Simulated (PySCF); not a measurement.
# CCSD(T)/STO-6G run of SeO2 (selenium dioxide)

Aim: the vertical singlet–triplet gap of SeO2 (selenium dioxide) at CCSD(T)/STO-6G, from 2 runs. Input form: a Python script.

Program for the calculation: PySCF 2.14.0.

17 further runs of the same task are left out: 7 that didn't finish, 10 set aside as unsound or not needed.

### 1 The system as given

SeO2: 3 atoms, total charge 0, spin state singlet. SMILES: `O=[Se]=O`. Geometry: a GFN2-xTB relaxation, a rough one for these elements and not checked as a minimum.

Bond lengths: O1–Se2 1.567 Å, Se2–O3 1.568 Å. Angles: O1–Se2–O3 109.3°.

### 2 A single-point energy at CCSD(T)/STO-6G

Input file calc.py:

```python
from pyscf import gto, cc

mol = gto.M(
    atom='O 0.451050 -1.230020 0.101400; Se -0.535420 -0.070350 -0.271180; O 0.084370 1.300380 0.169780',
    verbose=4,
    basis='sto-6g',
    spin=0,
    charge=0,
    max_memory=1860,
)

mf = mol.RHF()
mf.conv_tol = 1e-10
mf.kernel()
if not mf.converged:
    mf = mf.newton().run(mf.mo_coeff, mf.mo_occ)

mycc = cc.CCSD(mf, frozen=11)
mycc.kernel()
e_t = mycc.ccsd_t()
energy = mycc.e_tot + e_t
print('Final energy', energy)
```

On the command line:

```console
$ OMP_NUM_THREADS=1 python calc.py
```

The log of the run:

```text
PySCF version 2.14.0

[INPUT] num. atoms = 3
[INPUT] num. electrons = 50
[INPUT] charge = 0
[INPUT] spin (= nelec alpha-beta = 2S) = 0
[INPUT] symmetry False subgroup None
[INPUT] Mole.unit = angstrom
[INPUT] Symbol           X                Y                Z      unit          X                Y                Z       unit  Magmom
[INPUT]  1 O      0.451050000000  -1.230020000000   0.101400000000 AA    0.852360968485  -2.324400927738   0.191618229031 Bohr   0.0
[INPUT]  2 Se    -0.535420000000  -0.070350000000  -0.271180000000 AA   -1.011797161615  -0.132942232863  -0.512455930460 Bohr   0.0
[INPUT]  3 O      0.084370000000   1.300380000000   0.169780000000 AA    0.159436193130   2.457362057862   0.320837701429 Bohr   0.0

nuclear repulsion = 196.88900900996
number of shells = 14
number of NR pGTOs = 168
number of NR cGTOs = 28
basis = sto-6g
ecp = {}

******** <class 'pyscf.scf.hf.RHF'> ********
method = RHF
initial guess = minao
damping factor = 0
level_shift factor = 0
DIIS = <class 'pyscf.scf.diis.CDIIS'>
diis_start_cycle = 1
diis_space = 8
diis_damp = 0
SCF conv_tol = 1e-10
SCF conv_tol_grad = None
SCF max_cycles = 50
direct_scf = True
direct_scf_tol = 1e-13
Set gradient conv threshold to 1e-05
Initial guess from minao.
init E= -2534.41158491224
  HOMO = -0.501246082836926  LUMO = -0.311655047398923  gap/eV = 5.15903
cycle= 1 E= -2536.44473592945  delta_E= -2.03  |g|= 0.436  |ddm|=    3
  HOMO = -0.196076180219674  LUMO = 0.149601200882777  gap/eV = 9.40636
cycle= 2 E= -2536.52112097459  delta_E= -0.0764  |g|= 0.177  |ddm|= 0.996
  HOMO = -0.2683786175126  LUMO = 0.124302832138759  gap/eV = 10.68541
cycle= 3 E= -2536.5330671882  delta_E= -0.0119  |g|= 0.0283  |ddm|= 0.27
  HOMO = -0.265541476902796  LUMO = 0.128444419802905  gap/eV = 10.72090
cycle= 4 E= -2536.5337872725  delta_E= -0.00072  |g|= 0.00668  |ddm|= 0.0956
  HOMO = -0.2663502516537  LUMO = 0.1273801243943  gap/eV = 10.71395
cycle= 5 E= -2536.5338306707  delta_E= -4.34e-05  |g|= 0.00161  |ddm|= 0.0288
  HOMO = -0.266465718862427  LUMO = 0.127404866790251  gap/eV = 10.71776
cycle= 6 E= -2536.53383169298  delta_E= -1.02e-06  |g|= 0.00129  |ddm|= 0.00379
  HOMO = -0.266590990758218  LUMO = 0.127417683839929  gap/eV = 10.72152
cycle= 7 E= -2536.53383265816  delta_E= -9.65e-07  |g|= 0.000274  |ddm|= 0.00297
  HOMO = -0.266656419348681  LUMO = 0.127370560878776  gap/eV = 10.72202
cycle= 8 E= -2536.53383275431  delta_E= -9.61e-08  |g|= 2.75e-05  |ddm|= 0.00142
  HOMO = -0.266661951368822  LUMO = 0.12738130871789  gap/eV = 10.72246
cycle= 9 E= -2536.53383275516  delta_E= -8.49e-10  |g|= 1.05e-05  |ddm|= 0.000113
  HOMO = -0.266662473505151  LUMO = 0.127380343519764  gap/eV = 10.72245
cycle= 10 E= -2536.53383275529  delta_E= -1.35e-10  |g|= 3.24e-06  |ddm|= 5.34e-05
  HOMO = -0.266662602780515  LUMO = 0.127380286301765  gap/eV = 10.72245
cycle= 11 E= -2536.5338327553  delta_E= -1.27e-11  |g|= 2.43e-06  |ddm|= 9.5e-06
  HOMO = -0.26666257660015  LUMO = 0.127380293112786  gap/eV = 10.72245
Extra cycle  E= -2536.5338327553  delta_E= 3.64e-12  |g|= 1.71e-06  |ddm|= 6.46e-06
converged SCF energy = -2536.5338327553

******** <class 'pyscf.cc.ccsd.CCSD'> ********
CC2 = 0
CCSD nocc = 14, nmo = 17
frozen orbitals 11
max_cycle = 50
direct = 0
conv_tol = 1e-07
conv_tol_normt = 1e-05
diis_space = 6
diis_start_cycle = 0
diis_start_energy_diff = 1e+09
Init t2, MP2 energy = -2536.75137175881  E_corr(MP2) -0.217539003510096
Init E_corr(CCSD) = -0.217539003512702
cycle = 1  E_corr(CCSD) = -0.169759492933574  dE = 0.0477795106  norm(t1,t2) = 0.155488
cycle = 2  E_corr(CCSD) = -0.215156940196986  dE = -0.0453974473  norm(t1,t2) = 0.103722
cycle = 3  E_corr(CCSD) = -0.200004118552547  dE = 0.0151528216  norm(t1,t2) = 0.0557143
cycle = 4  E_corr(CCSD) = -0.207795154110747  dE = -0.00779103556  norm(t1,t2) = 0.0255051
cycle = 5  E_corr(CCSD) = -0.208873138977546  dE = -0.00107798487  norm(t1,t2) = 0.0055567
cycle = 6  E_corr(CCSD) = -0.208904004051389  dE = -3.08650738e-05  norm(t1,t2) = 0.00224128
cycle = 7  E_corr(CCSD) = -0.20896329339076  dE = -5.92893394e-05  norm(t1,t2) = 0.000600138
cycle = 8  E_corr(CCSD) = -0.208967937768691  dE = -4.64437793e-06  norm(t1,t2) = 0.000223075
cycle = 9  E_corr(CCSD) = -0.208966795815775  dE = 1.14195292e-06  norm(t1,t2) = 9.55052e-05
cycle = 10  E_corr(CCSD) = -0.208956472617843  dE = 1.03231979e-05  norm(t1,t2) = 6.38519e-05
cycle = 11  E_corr(CCSD) = -0.208961011076904  dE = -4.53845906e-06  norm(t1,t2) = 3.5706e-05
cycle = 12  E_corr(CCSD) = -0.208958534983191  dE = 2.47609371e-06  norm(t1,t2) = 2.49805e-05
cycle = 13  E_corr(CCSD) = -0.208959427062852  dE = -8.92079662e-07  norm(t1,t2) = 9.09256e-06
cycle = 14  E_corr(CCSD) = -0.20895942145211  dE = 5.61074265e-09  norm(t1,t2) = 3.98368e-06
CCSD converged
E(CCSD) = -2536.742792176753  E_corr = -0.2089594214521096
CCSD(T) correction = -0.0248048251916561
Final energy -2536.767597001944
```

Run time: 1.2 s. Hardware: 1 thread of Arm Neoverse V2, shared host; peak memory 0.12 GiB.

### 3 The triplet, same level

Input file input.py:

```python
from pyscf import gto, cc

mol = gto.M(
    atom='''
O      0.451050    -1.230020     0.101400
Se    -0.535420    -0.070350    -0.271180
O      0.084370     1.300380     0.169780
''',
    max_memory=1860,
    verbose=3,
    spin=2,
    basis='sto-6g',
)

hf = mol.UHF()
hf.conv_tol = 1e-10
hf.kernel()
if not hf.converged:
    hf = hf.newton().run(hf.mo_coeff, hf.mo_occ)

mycc = cc.CCSD(hf, frozen=11)
mycc.kernel()
e_t = mycc.ccsd_t()
e_final = mycc.e_tot + e_t
print('E = %.10f Eh' % e_final)
```

On the command line:

```console
$ OMP_NUM_THREADS=1 python input.py
```

The log of the run:

```text
WARN: HOMO -0.311655047398923 >= LUMO -0.501246082836926

converged SCF energy = -2536.532373544  <S^2> = 2.1089359  2S+1 = 3.0717656
E(UCCSD) = -2536.684496550059  E_corr = -0.1521230060605758
UCCSD(T) correction = -0.0104187196157648
E = -2536.6949152697 Eh
```

Wall time 1.4 s (1 thread of Arm Neoverse V2, shared host); peak memory 0.12 GiB.

### 4 Outcome

At CCSD(T)/STO-6G, 11 core orbitals frozen:

| quantity | value |
| --- | --- |
| singlet: total energy | -2536.76760 Eh |
| singlet: dipole moment (Hartree–Fock density) | 2.15 D |
| singlet: HOMO energy (Hartree–Fock orbitals) | -7.26 eV |
| singlet: LUMO energy (Hartree–Fock orbitals) | 3.47 eV |
| singlet: HOMO–LUMO gap (Hartree–Fock orbitals) | 10.72 eV |
| singlet: correlation energy (11 core orbitals frozen) | -233.8 mEh |
| singlet: (T) correction | -24.80 mEh |
| singlet: T1 diagnostic | 0.033 |
| triplet: total energy | -2536.69492 Eh |
| triplet: dipole moment (Hartree–Fock density) | 1.23 D |
| triplet: HOMO energy (Hartree–Fock orbitals) (highest over α and β) | -6.76 eV |
| triplet: LUMO energy (Hartree–Fock orbitals) (lowest over α and β) | 4.44 eV |
| triplet: correlation energy (11 core orbitals frozen) | -162.5 mEh |
| triplet: (T) correction | -10.42 mEh |
| triplet: ⟨S²⟩ of the reference determinant | 2.109 |
| triplet: T1 diagnostic | 0.033 |
| vertical energy of the triplet above the singlet | 1.978 eV |

In words: At this shape the triplet lies 1.98 eV (46 kcal/mol) above the singlet. In a minimal basis such a difference can be off by several eV, whatever the method. The T1 diagnostic (singlet) of 0.033 is above the customary mark for such species, so a single reference may not serve. The triples (singlet) make up 10.6 % of the correlation energy. ⟨S²⟩ (triplet) is 2.11 where a pure triplet has 2.00: the reference is spin-contaminated. Mulliken charges (triplet) of the mean-field density run from -0.37 on O1 to +0.75 on Se2; they depend strongly on the basis.
